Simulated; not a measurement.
# BaSb12Ru4: the cost of one run

Computed with an electronic-structure code (DFT PBE, scalar-relativistic, plane waves, PAW, unless a step's input says otherwise).

## 1. Starting point

Symmetry: Im-3, No. 204, cubic system. Conventional cell: a = 9.434 Å, b = 9.434 Å, c = 9.434 Å, α = 90.00°, β = 90.00°, γ = 90.00°. Ba (site symmetry m-3) is surrounded by 12 Sb at 3.58 Å and 8 Ru at 4.09 Å. Around Sb (site symmetry m) lie 2 Ru at 2.66 Å and 2 Sb at 2.95 to 3.02 Å. Ru (site symmetry -3) is surrounded by 6 Sb at 2.66 Å.

As a file:

```
CELL_PARAMETERS angstrom
-4.71721 4.71721 4.71721
4.71721 -4.71721 4.71721
4.71721 4.71721 -4.71721
ATOMIC_POSITIONS crystal
Ba 0.00000 0.00000 0.00000
Sb 0.16018 0.65629 0.81648
Sb 0.16018 0.34371 0.50389
Sb 0.81648 0.16018 0.65629
Sb 0.65629 0.49611 0.83982
Sb 0.49611 0.83982 0.65629
Sb 0.34371 0.18352 0.83982
Sb 0.50389 0.16018 0.34371
Sb 0.34371 0.50389 0.16018
Sb 0.65629 0.81648 0.16018
Sb 0.18352 0.83982 0.34371
Sb 0.83982 0.65629 0.49611
Sb 0.83982 0.34371 0.18352
Ru 0.00000 0.00000 0.50000
Ru 0.50000 0.00000 0.00000
Ru 0.00000 0.50000 0.00000
Ru 0.50000 0.50000 0.50000
```

It goes back to an entry of the Materials Project, which need not be the stable form.

This cell was relaxed beforehand with the same method: volume 24.70 Å³/atom, gap on the mesh none (metal).

## 2. The same geometry with r2SCAN

File input.yaml:

```yaml
crystal:
  lattice:
    - [-4.7172088057, 4.7172088057, 4.7172088057]
    - [4.7172088057, -4.7172088057, 4.7172088057]
    - [4.7172088057, 4.7172088057, -4.7172088057]
  atoms:
    - { symbol: Ba, position: [0.0, 0.0, 0.0] }
    - { symbol: Sb, position: [0.160181771, 0.6562948001, 0.8164765711] }
    - { symbol: Sb, position: [0.160181771, 0.3437051999, 0.503886971] }
    - { symbol: Sb, position: [0.8164765711, 0.160181771, 0.6562948001] }
    - { symbol: Sb, position: [0.6562948001, 0.496113029, 0.839818229] }
    - { symbol: Sb, position: [0.496113029, 0.839818229, 0.6562948001] }
    - { symbol: Sb, position: [0.3437051999, 0.1835234289, 0.839818229] }
    - { symbol: Sb, position: [0.503886971, 0.160181771, 0.3437051999] }
    - { symbol: Sb, position: [0.3437051999, 0.503886971, 0.160181771] }
    - { symbol: Sb, position: [0.6562948001, 0.8164765711, 0.160181771] }
    - { symbol: Sb, position: [0.1835234289, 0.839818229, 0.3437051999] }
    - { symbol: Sb, position: [0.839818229, 0.6562948001, 0.496113029] }
    - { symbol: Sb, position: [0.839818229, 0.3437051999, 0.1835234289] }
    - { symbol: Ru, position: [0.0, 0.0, 0.5] }
    - { symbol: Ru, position: [0.5, 0.0, 0.0] }
    - { symbol: Ru, position: [0.0, 0.5, 0.0] }
    - { symbol: Ru, position: [0.5, 0.5, 0.5] }
basis:
  ecutwfc: 500
kpoints:
  mp_grid: { grid: [6, 6, 6] }
  band_path:
    path:
      - [[0.0, 0.0, 0.0], [0.5, -0.5, 0.5], [0.0, 0.0, 0.5], [0.0, 0.0, 0.0], [0.25, 0.25, 0.25], [0.5, -0.5, 0.5]]
      - [[0.25, 0.25, 0.25], [0.0, 0.0, 0.5]]
    npoints: 10
hamiltonian:
  xc: r2scan
scf:
  occupations: { method: gaussian, width: 0.1 }
  n_extra_bands: 42
output:
  forces: true
  stress: true
  eigenvalues: true
  populations: true
  dos: { projected: true, de: 0.02, nscf_kmesh: { grid: [9, 9, 9] } }
  bader: false
  write_density: true
  write_potential: true
  elf: true
  volumetric_format: npy
```

Started as:

```bash
$ dft run input.yaml --threads 8 --pin off --max-ram 22528MiB --backend cpu --events-out ev --progress --plain --runs-dir out
```

What time and memory should one allow on 8 threads of Arm Neoverse V1, shared host?

About 2.3 min, with a peak of 6 GiB.
